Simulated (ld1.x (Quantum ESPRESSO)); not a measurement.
**Pseudopotential generation for Ce: TM, PBEsol**

Do these settings give a usable potential? It is generated, then checked for transferability, scattering, ghosts and hardness.

Method: ld1.x (Quantum ESPRESSO) 7.5, PBEsol, scalar-relativistic.

### Step 1. The atom and the settings

Typed settings, in words:

```
element                 : cerium (Ce, Z = 58)
type                    : norm-conserving Troullier–Martins (Kleinman–Bylander form)
frozen core             : [Xe]
valence charge          : 4
reference configuration : 4f1 5d1 6s1.5 6p0 (charge +0.5)
partial waves           : 6s (bound): rc 2.14 bohr; 6p (bound, empty): rc 3.80 bohr; 5d (bound): rc 3.15 bohr; 4f (bound): rc 1.65 bohr
local potential         : all-electron potential smoothed inside 3.45 bohr (lloc = -1)
core correction         : not asked for
```

An earlier all-electron run gives the scale for the radii.

All-electron outer shells of the reference configuration (PBEsol, scalar-relativistic, ld1.x):

```
shell  level (eV)  outermost node (bohr)  outermost maximum (bohr)
   5s      -43.44                   0.75                      1.37
   5p      -26.05                   0.81                      1.55
   4f       -8.25                      –                      0.71
   6s       -6.08                   1.81                      3.63
   5d       -5.72                   0.92                      2.15
   6p       -3.32                   2.14                      4.60
```

### Step 2. Generation

Contents of Ce.in:

```
 &input
   title='Ce', zed=58., rel=1, dft='PBESOL', iswitch=3,
   config='[Xe] 4f1 5d1 6s1.5 6p0',
   nld=4, rlderiv=4.10, eminld=-3.0, emaxld=5.0, deld=0.02
 /
 &inputp
   pseudotype=2, tm=.true., lloc=-1, rcloc=3.45,
   nlcc=.false.,
   file_pseudopw='Ce.UPF', file_wfcaegen='ae.wfc', file_wfcncgen='nc.wfc', file_beta='beta', file_chi='chi'
 /
4
6S  1  0   1.50   0.00  2.14  2.14  0.0
6P  2  1   0.00   0.00  3.80  3.80  0.0
5D  3  2   1.00   0.00  3.15  3.15  0.0
4F  4  3   1.00   0.00  1.65  1.65  0.0
 &test
   configts(1)='4f1 5d1 6s1.5 6p0'
 /
```

On the command line:

```
$ ld1.x < Ce.in > Ce.out
```

The output, Ce.out (without the banner and most projector matrices):

```text
     Program LD1 v.7.5
     --------------------------- All-electron run ----------------------------

     Ce
     scalar relativistic calculation

     atomic number is 58.00
     dft =PBESOL   lsd =0 sic =0 latt =0  beta=0.20 tr2=1.0E-14
     Exchange-correlation= PBESOL
                           (   1   4  10   8   0   0   0)
     mesh =1255 r(mesh) = 100.94310 a.u. xmin = -7.00 dx = 0.01250
     1 Ry =  13.60569312 eV, c = 137.03599908

     n l     nl                  e(Ry)          e(Ha)          e(eV)
     1 0     1S 1( 2.00)     -2958.7414     -1479.3707    -40255.7277
     2 0     2S 1( 2.00)      -473.9354      -236.9677     -6448.2193
     2 1     2P 1( 6.00)      -424.5321      -212.2660     -5776.0530
     3 0     3S 1( 2.00)      -102.2024       -51.1012     -1390.5345
     3 1     3P 1( 6.00)       -86.4928       -43.2464     -1176.7945
     4 0     4S 1( 2.00)       -20.8318       -10.4159      -283.4308
     4 1     4P 1( 6.00)       -15.7027        -7.8514      -213.6467
     3 2     3D 1(10.00)       -64.1658       -32.0829      -873.0199
     5 0     5S 1( 2.00)        -3.1929        -1.5965       -43.4420
     5 1     5P 1( 6.00)        -1.9146        -0.9573       -26.0497
     4 2     4D 1(10.00)        -8.3224        -4.1612      -113.2317
     4 3     4F 1( 1.00)        -0.6064        -0.3032        -8.2506
     5 2     5D 1( 1.00)        -0.4207        -0.2103        -5.7239
     6 0     6S 1( 1.50)        -0.4472        -0.2236        -6.0844
     6 1     6P 1( 0.00)        -0.2441        -0.1221        -3.3212

     final scf error:  9.2E-15 reached in  31 iterations

     Etot =  -17714.018638 Ry,   -8857.009319 Ha, -241011.501568 eV

     Ekin =   18774.700081 Ry,    9387.350040 Ha,  255442.807772 eV
     Encl =  -42904.845561 Ry,  -21452.422780 Ha, -583750.162192 eV
     Eh   =    6827.621739 Ry,    3413.810869 Ha,   92894.526139 eV
     Exc  =    -411.494897 Ry,    -205.747448 Ha,   -5598.673287 eV

     normalization and overlap integrals

     s(1S/1S) =  1.000000  <r> =   0.0246  <r2> =    0.0008  r(max) =   0.0158
     s(2S/2S) =  1.000000  <r> =   0.1052  <r2> =    0.0131  r(max) =   0.0887
     s(2P/2P) =  1.000000  <r> =   0.0924  <r2> =    0.0104  r(max) =   0.0717
     s(3S/3S) =  1.000000  <r> =   0.2788  <r2> =    0.0888  r(max) =   0.2534
     s(3P/3P) =  1.000000  <r> =   0.2768  <r2> =    0.0888  r(max) =   0.2502
     s(4S/4S) =  1.000000  <r> =   0.6375  <r2> =    0.4584  r(max) =   0.5928
     s(4P/4P) =  1.000000  <r> =   0.6750  <r2> =    0.5179  r(max) =   0.6154
     s(3D/3D) =  1.000000  <r> =   0.2537  <r2> =    0.0758  r(max) =   0.2049
     s(5S/5S) =  1.000000  <r> =   1.5164  <r2> =    2.5831  r(max) =   1.3697
     s(5P/5P) =  1.000000  <r> =   1.7579  <r2> =    3.5019  r(max) =   1.5520
     s(4D/4D) =  1.000000  <r> =   0.7445  <r2> =    0.6428  r(max) =   0.6551
     s(4F/4F) =  1.000000  <r> =   1.1015  <r2> =    1.6091  r(max) =   0.7061
     s(5D/5D) =  1.000000  <r> =   2.8238  <r2> =    9.4844  r(max) =   2.1480
     s(6S/6S) =  1.000000  <r> =   4.1298  <r2> =   19.1716  r(max) =   3.6312
     s(6P/6P) =  1.000000  <r> =   5.3006  <r2> =   31.7395  r(max) =   4.6046

     ------------------------ End of All-electron run ------------------------

     --------------------- Generating NC pseudopotential ---------------------

      Generating local potential from pseudized AE potential:
      Matching radius rcloc =   3.4500

      Local pseudo, rcloc= 3.454 Estimated cut-off energy=     1.97 Ry

      Wfc   6S  rcut= 2.148  Using Troullier-Martins method

      Wfc   6P  rcut= 3.817  Using Troullier-Martins method

      Wfc   5D  rcut= 3.125  Using Troullier-Martins method

      Wfc   4F  rcut= 1.632  Using Troullier-Martins method

     ------------------- End of pseudopotential generation -------------------

     [... the all-electron block is printed once more ...]


     Computing logarithmic derivative in   4.08911
     Message from routine run_pseudo:
     Warning: convergence not achieved
     Computing logarithmic derivative in   4.08911
     Computing the partial wave expansion
     R is outside the sphere for l=    0 j= 0.00
     R is outside the sphere for l=    1 j= 0.00
     R is outside the sphere for l=    2 j= 0.00
     R is outside the sphere for l=    3 j= 0.00

     ---------------------- Testing the pseudopotential ----------------------

     Ce
     scalar relativistic calculation

     atomic number is 58.00   valence charge is  4.00
     dft =PBESOL   lsd =0 sic =0 latt =0  beta=0.20 tr2=1.0E-14
     mesh =1255 r(mesh) = 100.94310 xmin = -7.00 dx = 0.01250

     n l     nl             e AE (Ry)        e PS (Ry)    De AE-PS (Ry)
     4 3     4F   1( 1.00)       -0.60641       -0.60640       -0.00000
     3 2     5D   1( 1.00)       -0.42070       -0.42070        0.00000
     1 0     6S   1( 1.50)       -0.44719       -0.44719       -0.00000
     2 1     6P   1( 0.00)       -0.24410       -0.24410       -0.00000

     eps = 1.4E-11  iter =201

     Etot =  -17714.018638 Ry,   -8857.009319 Ha, -241011.501568 eV
     Etotps =    -5.309895 Ry,      -2.654947 Ha,     -72.244799 eV

     Ekin =      21.449184 Ry,      10.724592 Ha,     291.831009 eV
     Encl =     -12.126401 Ry,      -6.063201 Ha,    -164.988096 eV
     Ehrt =       4.064948 Ry,       2.032474 Ha,      55.306438 eV
     Ecxc =      -1.535655 Ry,      -0.767827 Ha,     -20.893650 eV
     Epseu=     -17.161970 Ry,      -8.580985 Ha,    -233.500500 eV

     ---------------------- End of pseudopotential test ----------------------
```

Wall time 3.5 s (1 thread of Neoverse-V1, shared host). This counts the later configuration tests of the new file too.

Partial waves on a coarse radial grid (AE all-electron, PS pseudo):

```tsv
r (bohr)	6s AE	6s PS	6p AE	6p PS
0.190	-0.1152	0.3032	-0.0891	0.0021
0.380	0.0993	0.3547	0.0678	0.0082
0.570	0.1515	0.1964	0.1280	0.0180
0.760	-0.0296	0.0620	0.0210	0.0310
0.950	-0.2015	0.0150	-0.1100	0.0467
1.140	-0.2757	0.0045	-0.1962	0.0643
1.330	-0.2572	0.0028	-0.2263	0.0832
1.520	-0.1767	0.0048	-0.2100	0.1031
1.710	-0.0647	0.0173	-0.1619	0.1238
1.900	0.0564	0.0692	-0.0952	0.1455
2.090	0.1725	0.1725	-0.0200	0.1687
2.280	0.2757	0.2757	0.0567	0.1942
2.470	0.3625	0.3625	0.1306	0.2225
2.660	0.4323	0.4323	0.1990	0.2543
2.850	0.4858	0.4858	0.2605	0.2894
3.040	0.5246	0.5246	0.3145	0.3268
3.230	0.5504	0.5504	0.3610	0.3648
3.420	0.5651	0.5651	0.4000	0.4007
3.610	0.5704	0.5704	0.4319	0.4319
3.800	0.5676	0.5676	0.4569	0.4569
3.990	0.5583	0.5583	0.4757	0.4757
4.180	0.5437	0.5437	0.4885	0.4885
4.370	0.5249	0.5249	0.4961	0.4961
4.560	0.5028	0.5028	0.4988	0.4988
4.750	0.4784	0.4784	0.4973	0.4973
4.940	0.4524	0.4524	0.4921	0.4921
```

(Continued in part 2 of 2.)
